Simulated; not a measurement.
**Sn3PbO4: the cell at several levels of theory**

How does the equilibrium cell of Sn3PbO4 built on the litharge host prototype depend on the functional? It is relaxed with PBE-D3(BJ) and r2SCAN+rVV10. This is a trial cell built on a prototype, not taken from a measured structure, and it needn't be the compound's ground state.

Code: an electronic-structure code. PAW datasets, plane waves, zero pressure. These are computed values for a spin-unpolarised cell that may be hypothetical; none is a measurement.

### Step 1. The system as given

The symmetry is Pmm2 (No. 25, orthorhombic); a = 3.832 Å, b = 7.664 Å, c = 4.910 Å in the conventional setting, 18.02 Å³ an atom. Sn has 4 O at 2.24 Å; O has 3 Sn at 2.24 Å and 1 Pb at 2.24 Å; O has 4 Sn at 2.24 Å; Pb has 4 O at 2.24 Å.

Coordinates:

```cif
data_structure
_symmetry_space_group_name_H-M 'P 1'
_symmetry_Int_Tables_number 1
_cell_length_a 3.8319
_cell_length_b 7.6638
_cell_length_c 4.9102
_cell_angle_alpha 90.000
_cell_angle_beta 90.000
_cell_angle_gamma 90.000
_cell_volume 144.20
loop_
_atom_site_label
_atom_site_type_symbol
_atom_site_fract_x
_atom_site_fract_y
_atom_site_fract_z
_atom_site_occupancy
Sn1 Sn 0.50000 0.00000 0.76463 1
Sn2 Sn 0.00000 0.25000 0.23537 1
O1 O 0.50000 0.25000 0.00000 1
O2 O 0.00000 0.00000 0.00000 1
Pb1 Pb 0.50000 0.50000 0.76463 1
Sn3 Sn 0.00000 0.75000 0.23537 1
O3 O 0.50000 0.75000 0.00000 1
O4 O 0.00000 0.50000 0.00000 1
```

### Step 2. Relaxing with PBE-D3(BJ)

input.yaml reads:

```yaml
crystal:
  lattice:
    - [3.83189695, 0.0, 0.0]
    - [0.0, 7.66379389, 0.0]
    - [0.0, 0.0, 4.9102372]
  atoms:
    - { symbol: Sn, position: [0.5, 0.0, 0.76462614] }
    - { symbol: Sn, position: [0.0, 0.25, 0.23537386] }
    - { symbol: O, position: [0.5, 0.25, 0.0] }
    - { symbol: O, position: [0.0, 0.0, 0.0] }
    - { symbol: Pb, position: [0.5, 0.5, 0.76462614] }
    - { symbol: Sn, position: [0.0, 0.75, 0.23537386] }
    - { symbol: O, position: [0.5, 0.75, 0.0] }
    - { symbol: O, position: [0.0, 0.5, 0.0] }
kpoints:
  mp_grid: { grid: [6, 4, 6] }
hamiltonian:
  xc: pbe
  dispersion: d3bj
scf:
  occupations: { method: fermi_dirac, width: 0.02 }
relax:
  f_tol: 0.005
  cell: {}
output:
  write_density: true
  write_potential: true
  elf: true
  volumetric_format: npy
```

Started as:

```console
$ dft run input.yaml --threads 2 --pin off --max-ram 20275MiB --backend cpu --events-out ev --progress --plain --runs-dir out
```

Standard output:

```text
Engine: dft, x86_64-unknown-linux-gnu
Pseudopotentials: kind: paw
Pseudopotential: Sn, paw, valence charge 14, recommended cutoff 420 eV (normal), Sn.paw
Pseudopotential: O, paw, valence charge 6, recommended cutoff 420 eV (normal), O.paw
Pseudopotential: Pb, paw, valence charge 14, recommended cutoff 420 eV (normal), Pb.paw
Functional definition: PBE
  parameter kappa = 0.804
  parameter beta = 0.06672455060314922
  exchange = pbe_x(kappa = kappa, mu = beta*pi^2/3)
  correlation = pbe_c(beta = beta)
Crystal: 8 atoms, lattice volume = 144.198 Å³
Basis set: ecut = 420 eV, 2845 PW (Γ), exchange–correlation on 54×108×72 points (8 copies of the dense FFT grid, shifted against one another)
Bands: 48, of which v1, the nominal top of the filled ones, is band 40 counted from 1 (39 counted from 0)
Symmetry: 4 space group operations
Space group: Pmm2 (ITA 25), of the structure as read, at distance tolerance 5.2e-5 Å
k-points: 48 of 144 (time reversal used)
Non-local potential: Sn, projectors of the file, l = 0: 2, l = 1: 2, l = 2: 2, l = 3: 2
Non-local potential: O, projectors of the file, l = 0: 2, l = 1: 2, l = 2: 1
Non-local potential: Pb, projectors of the file, l = 0: 2, l = 1: 2, l = 2: 2, l = 3: 2
PAW form: soft (Blöchl's): semilocal exchange-correlation on the pseudo side does not see the compensation charge
PAW one-centre angular grid: Sn, 590 points (default); XC on 64 Gauss nodes
PAW one-centre angular grid: O, 110 points (default); XC on 64 Gauss nodes
PAW one-centre angular grid: Pb, 590 points (default); XC on 64 Gauss nodes
Initial density: superposition of atomic densities (neutral atoms: chi_scale 0, normalization atom), corrected by the library's trained network
Initial wavefunctions: pseudopotential atomic-orbital guess
Functional: x = pbe(κ = 0.804, μ = 0.2195149727645171), c = pbe(β = 0.06672455060314922)
SCF iter   1: F=—  HF=-32250.282342 eV  |F-HF|=—  |Δ(HF+E_count)|=         —  Δρ=1.54e-3  dr2=3.06e-3  ethr=1.77e-3  ⟨swp⟩=7.3  Hψ=9596  notcnv=0  defer=3
preconditioner: auto → Resta (q_TF=auto, 2.473 Å⁻¹)  ε∞=3.5  [insulator: Δε(μ)=0.412 eV  Ē_g=17.471 eV  σ=0.020 eV  W_gap=1.00  n_scr=38 (ndim 8)  ℏωp=27.7 eV  f_vac=0.023  D(μ)=0.00/eV (n_scr^D=0)  ε∞_Penn≈3.5]
SCF iter   2: F=—  HF=-32250.284219 eV  |F-HF|=—  |Δ(HF+E_count)|=   1.88e-3  Δρ=8.90e-4  dr2=9.24e-4  ethr=3.83e-6  ⟨swp⟩=2.7  Hψ=5160  notcnv=0  defer=140
SCF iter   3: F=—  HF=-32250.284873 eV  |F-HF|=—  |Δ(HF+E_count)|=   6.54e-4  Δρ=3.93e-4  dr2=2.28e-4  ethr=1.15e-6  ⟨swp⟩=2.4  Hψ=3724  notcnv=0  defer=140
SCF iter   4: F=—  HF=-32250.284862 eV  |F-HF|=—  |Δ(HF+E_count)|=   1.09e-5  Δρ=1.95e-4  dr2=5.11e-5  ethr=2.85e-7  ⟨swp⟩=2.0  Hψ=3333  notcnv=0  defer=140
SCF iter   5: F=—  HF=-32250.284815 eV  |F-HF|=—  |Δ(HF+E_count)|=   4.71e-5  Δρ=5.61e-5  dr2=4.66e-6  ethr=6.39e-8  ⟨swp⟩=2.0  Hψ=2969  notcnv=0  defer=140
SCF iter   6: F=—  HF=-32250.284819 eV  |F-HF|=—  |Δ(HF+E_count)|=   3.69e-6  Δρ=5.79e-5  dr2=4.92e-6  ethr=5.82e-9  ⟨swp⟩=2.0  Hψ=3320  notcnv=0  defer=140
SCF iter   7: F=—  HF=-32250.284818 eV  |F-HF|=—  |Δ(HF+E_count)|=   3.85e-7  Δρ=7.79e-6  dr2=1.06e-7  ethr=5.82e-9  ⟨swp⟩=2.0  Hψ=3215  notcnv=0  defer=140
SCF iter   8: F=-32250.284818 eV  HF=-32250.284818 eV  |F-HF|=9.24e-9  |Δ(HF+E_count)|=   7.57e-8  Δρ=2.01e-6  dr2=8.00e-9  ethr=1.25e-10  ⟨swp⟩=9.6  Hψ=14945  notcnv=0
SCF 1 converged in 8 iterations: F = -32250.284818 eV  dr2 = 8.00e-9
relax step   1: F+E_penalty+E_count = -32250.28481821 eV  Δ(F+E_penalty+E_count) = +0.000e0 eV  max|allowed force component| = 2.311e0 eV/Å  Δτ_max = 0.0000 Å  P = +3.595 GPa  Ω = 144.198 Å³  (8 SCF iters, dr2 threshold 1.00e-7 eV, accepted)
[... from here on, the SCF cycles and remarks between the steps are left out ...]
relax step   2: F+E_penalty+E_count = -32250.52519434 eV  Δ(F+E_penalty+E_count) = -2.404e-1 eV  max|allowed force component| = 4.763e-1 eV/Å  Δτ_max = 0.1530 Å  P = -0.869 GPa  Ω = 145.128 Å³  energy of the carried Pulay correction = -2.444e-3 eV  (9 SCF iters, dr2 threshold 8.00e-7 eV, accepted)
relax step   3: F+E_penalty+E_count = -32250.48915124 eV  Δ(F+E_penalty+E_count) = +3.604e-2 eV  max|allowed force component| = 4.375e-1 eV/Å  Δτ_max = 0.0772 Å  P = -0.801 GPa  Ω = 150.676 Å³  energy of the carried Pulay correction = -1.671e-2 eV  (7 SCF iters, dr2 threshold 8.00e-7 eV, rejected (line search))
relax step   4: F+E_penalty+E_count = -32250.55161979 eV  Δ(F+E_penalty+E_count) = -2.643e-2 eV  max|allowed force component| = 7.894e-2 eV/Å  Δτ_max = 0.0311 Å  P = -0.277 GPa  Ω = 145.818 Å³  energy of the carried Pulay correction = -4.247e-3 eV  (11 SCF iters, accepted)
relax step   5: F+E_penalty+E_count = -32250.55374712 eV  Δ(F+E_penalty+E_count) = -2.127e-3 eV  max|allowed force component| = 3.934e-2 eV/Å  Δτ_max = 0.0038 Å  P = -0.087 GPa  Ω = 145.610 Å³  energy of the carried Pulay correction = -3.706e-3 eV  (5 SCF iters, dr2 threshold 5.08e-7 eV, accepted)
relax step   6: F+E_penalty+E_count = -32250.55453191 eV  Δ(F+E_penalty+E_count) = -7.848e-4 eV  max|allowed force component| = 2.289e-2 eV/Å  Δτ_max = 0.0100 Å  P = -0.010 GPa  Ω = 145.600 Å³  energy of the carried Pulay correction = -3.679e-3 eV  (7 SCF iters, dr2 threshold 9.67e-8 eV, accepted)
relax step   7: F+E_penalty+E_count = -32250.55464381 eV  Δ(F+E_penalty+E_count) = -1.119e-4 eV  max|allowed force component| = 2.542e-3 eV/Å  Δτ_max = 0.0034 Å  P = +0.021 GPa  Ω = 145.586 Å³  energy of the carried Pulay correction = -3.642e-3 eV  (6 SCF iters, dr2 threshold 3.27e-8 eV, accepted)
relax step   8: F+E_penalty+E_count = -32250.55968327 eV  Δ(F+E_penalty+E_count) = -5.039e-3 eV  max|allowed force component| = 2.974e-3 eV/Å  Δτ_max = 0.0000 Å  P = +0.070 GPa  Ω = 145.586 Å³  stress off target by 1.45e-1 GPa  SCF on the basis re-selected at this cell (its energy is not comparable with the rows above)  (7 SCF iters)
relax step   9: F+E_penalty+E_count = -32250.55995070 eV  Δ(F+E_penalty+E_count) = -2.674e-4 eV  max|allowed force component| = 9.466e-3 eV/Å  Δτ_max = 0.0040 Å  P = -0.017 GPa  Ω = 145.532 Å³  energy of the carried Pulay correction = +1.068e-4 eV  (6 SCF iters, dr2 threshold 5.26e-8 eV, accepted)
relax step  10: F+E_penalty+E_count = -32250.55995550 eV  Δ(F+E_penalty+E_count) = -4.800e-6 eV  max|allowed force component| = 9.704e-4 eV/Å  Δτ_max = 0.0010 Å  P = +0.003 GPa  Ω = 145.537 Å³  energy of the carried Pulay correction = +9.464e-5 eV  (6 SCF iters, dr2 threshold 5.60e-9 eV, accepted)
relax step  11: F+E_penalty+E_count = -32250.55999733 eV  Δ(F+E_penalty+E_count) = -4.183e-5 eV  max|allowed force component| = 9.923e-4 eV/Å  Δτ_max = 0.0000 Å  P = +0.002 GPa  Ω = 145.537 Å³  stress off target by 1.07e-2 GPa  SCF on the basis re-selected at this cell (its energy is not comparable with the rows above)  (5 SCF iters)
basis re-selected at this cell: Δ(F+E_penalty+E_count) = -4.183e-5 eV, ΔP = -0.001 GPa vs the last step (what re-selecting the basis moved, of the pressure what is left beyond the Pulay correction that the steps carried, after the strain that the cell walked since its last selection, with what the two solves' SCF thresholds leave and, on support functions, any second-order correction that the steps lacked; it is no measure of the basis error at this ecutwfc). This SCF's stress stands 1.07e-2 GPa from its target on what of the cell is left free (relax.cell.stress_tol is 5.00e-2 GPa) and its largest allowed force component is 9.92e-4 eV/Å (relax.f_tol is 5.00e-3 eV/Å): within both
SCF converged after 5 iterations
Free energy (F): -32250.559997 eV
Harris-Foulkes:  -32250.559997 eV  (|F-HF|=7.28e-12)
Internal energy: -32250.559989 eV  (E = F + TS)
E sigma→0 (E₀):  -32250.559993 eV
Entropy (-TS):   -0.000008 eV (-0.001 meV/atom)
Fermi energy:    9.647475 eV
--- Per-component energies (eV) ---
  E_band       = -333.430036
  E_kinetic    = 1548.423801
  E_local      = -5511.382893  (includes V_loc(G=0)·N_el)
  E_nonlocal   = 447.213996
  E_hartree    = 2761.819774
  E_xc         = -1663.446091
  E_vxc        = -796.887032  (∫ρ·V_xc dr)
  E_paw        = -23447.903792  (= ΣΔE_a)
  E_vpaw       = -1544.447169  (= ΣTr[D̂ρ^β])
  E_aug_tail   = 0.009651  (compensation charges beyond the density's cutoff)
  E_ewald      = -6383.416367
  E_disp       = -1.878066  (pairwise vdW)
  E_smearing   = -0.000008  (= −TS)
  E_closure    = -0.000000  (closes the sum)
  Σ components = -32250.559997   (vs F -32250.559997, Δ=0.00e0)
--- Forces (eV/Å), atoms counted from 1 ---
  atom   1  Sn     0.00000000     0.00000000    -0.00052913
  atom   2  Sn     0.00000000    -0.00021564    -0.00005617
  atom   3  O      0.00000000     0.00032967     0.00097414
  atom   4  O      0.00000000     0.00000000    -0.00038763
  atom   5  Pb     0.00000000     0.00000000     0.00007436
  atom   6  Sn     0.00000000     0.00021564    -0.00005617
  atom   7  O      0.00000000    -0.00032967     0.00097414
  atom   8  O      0.00000000     0.00000000    -0.00099210
  max |Σ_I F_I| component: 1.44e-6 eV/Å
--- Stress (GPa, compression-positive) ---
        0.010674       0.000000       0.000000
        0.000000       0.001686       0.000000
        0.000000       0.000000      -0.005526
  P = ⅓ Tr σ = 0.0023 GPa (0.023 kbar)
--- Band table (eV; the first three rows and the last of 48) ---
  k-point 0: bands = ["-12.1108", "-11.9823", "-11.9483", "-11.7583", "-11.7537", "-11.7440", "-11.7390", "-11.7356", "-11.7282", "-11.7110", "-11.6935", "-11.6565", "-11.6295", "-11.6044", "-11.5822", "-10.0572", "-8.9367", "-8.9342", "-8.0442", "-7.3043", "-7.2900", "-7.2696", "-7.1080", "-6.7583", "1.3864", "2.3710", "2.4038", "3.1003", "3.7895", "3.8927", "5.0561", "5.0763", "5.1144", "5.4598", "6.5608", "6.8042", "6.8285", "6.8970", "7.2003", "9.4860", "11.6847", "12.7626", "12.7693", "14.2029", "14.3005", "14.4156", "15.4083", "15.4093"]
[... 3 lines left out ...]
--- Relaxed structure (9 steps of the walk, 8 accepted, 2 SCFs on fresh bases) ---
  F+E_penalty+E_count = -32250.55999733 eV   max|allowed force component| = 9.923e-4 eV/Å   (the final SCF, on the basis selected at the relaxed cell)
  cell:  # Å, volume = 145.5373 Å³
    - [3.8883512966128415, 0.0, 0.0]
    - [0.0, 7.741580822312794, 0.0]
    - [0.0, 0.0, 4.834808898659688]
  atoms:
    - { symbol: Sn, position: [0.5, -6.366180831860511e-20, 0.7647061968573733] }
    - { symbol: Sn, position: [-7.539072564518871e-35, 0.24792469402768783, 0.234273131064832] }
    - { symbol: O, position: [0.5, 0.2407247742900418, 0.008535063129689427] }
    - { symbol: O, position: [2.513024188172957e-35, -6.366180831860511e-20, 0.0008050429279509838] }
    - { symbol: Pb, position: [0.5, 0.5, 0.7370853757023832] }
    - { symbol: Sn, position: [-7.539072564518871e-35, 0.7520753059723121, 0.234273131064832] }
    - { symbol: O, position: [0.5, 0.7592752257099583, 0.008535063129689427] }
    - { symbol: O, position: [2.513024188172957e-35, 0.5, 0.011786996123249505] }
```

It took 2 min on 2 threads of AMD EPYC 7R13 (Zen 3), shared host; peak memory 0.79 GiB.

The steps:

```
step  energy change (meV/atom)  largest force (eV/Å)  pressure (GPa)  volume (Å³/atom)
   1                       0.0                2.3106            3.59            18.025
   2                     -30.0                0.4763           -0.87            18.141
  3*                     -25.5                0.4375           -0.80            18.834
   4                     -33.4                0.0789           -0.28            18.227
   5                     -33.6                0.0393           -0.09            18.201
   6                     -33.7                0.0229           -0.01            18.200
   7                     -33.7                0.0025            0.02            18.198
   8                     -34.4                0.0030            0.07            18.198
   9                     -34.4                0.0095           -0.02            18.191
  10                     -34.4                0.0010            0.00            18.192
  11                     -34.4                0.0010            0.00            18.192
```

A star marks a trial step that the optimiser took back.

Step 8 solves the same cell on a plane-wave basis chosen anew, so the energy can jump there without a move.

The table lists every geometry solved, with passes on a fresh basis, whose energies don't compare exactly with the rows above.

```
                       before   after   change
                a (Å)   3.832   3.888  +1.47 %
                b (Å)   7.664   7.742  +1.01 %
                c (Å)   4.910   4.835  -1.54 %
     volume (Å³/atom)  18.025  18.192  +0.93 %
shortest distance (Å)   2.238   2.205  -1.45 %
          space group    Pmm2    Pmm2     same
```

Density in a lattice plane of the grid's cell (edges 7.74 and 4.83 Å, at 0.500 of the third edge), which holds Sn and O and Pb.

Values in e/Å³, 8 rows by 12 columns:
```
 4.69  1.08  0.72  1.51  0.47  0.89  2.57  0.89  0.47  1.51  0.72  1.08
15.73  2.75  0.22  0.14  0.23  2.81  9.57  2.81  0.23  0.14  0.22  2.75
 2.51  0.76  0.12  0.05  0.15  1.37  3.93  1.37  0.15  0.05  0.12  0.76
 0.25  0.16  0.06  0.04  0.07  0.23  0.43  0.23  0.07  0.04  0.06  0.16
 0.05  0.05  0.04  0.05  0.04  0.05  0.06  0.05  0.04  0.05  0.04  0.05
 0.02  0.03  0.10  0.17  0.08  0.03  0.02  0.03  0.08  0.17  0.10  0.03
 0.04  0.09  0.75  2.22  0.43  0.06  0.03  0.06  0.43  2.22  0.75  0.09
 0.22  0.25  2.40  7.41  1.10  0.16  0.18  0.16  1.10  7.41  2.40  0.25
```
Columns run along the first of these edges and rows up along the second, over one cell in 12 and 8 even steps from the bottom left corner. Atoms in the plane (fractional): Sn at (1.00, 0.76), O at (0.24, 0.01), Pb at (0.50, 0.74), O at (0.76, 0.01).

ELF in the same plane.

Ten even steps from ' ' (0.00) to '@' (0.82):
```
::::::==@@@@@@@@%%::::======::::%%@@@@@@@@==::::
    ::::==##%%**::::==::..::==::::**%%##==::::  
    ::--::::::..::==--      --==::..::::::--::  
  ..====--..  ..--++==..  ..==++--..  ..--====..
==++****==..  ..--++++++==++++++--..  ..==****++
%%%%%%**::      ..==++++++++++==..      ::**%%%%
%%##==..          ..--++++++--..          ..==##
....                  ......                  ..
        ::----::..              ..::----::      
    ..==##%%@@%%++::          ::++%%@@%%##==..  
    ::##@@@@%%@@@@==..      ..==@@@@%%@@@@##::  
....::##@@**--%%@@==....::....==@@%%--**@@##::..
```
Columns run along the first of these edges and rows up along the second, over one cell in 24 and 12 even steps from the bottom left corner. Atoms in the plane (fractional): Sn at (1.00, 0.76), O at (0.24, 0.01), Pb at (0.50, 0.74), O at (0.76, 0.01).

Both are smooth fields of the valence electrons: close to the nuclei they are not physical.

Maxima of ELF outside the ion cores: 0.84 in the shell around O, 0.6 Å from O; 0.80 beside Sn, off the lines to its neighbours, 1.6 Å from Sn; 0.53 beside Pb, off the lines to its neighbours, 1.4 Å from Pb.

(Part 1 of 2 ends here.)
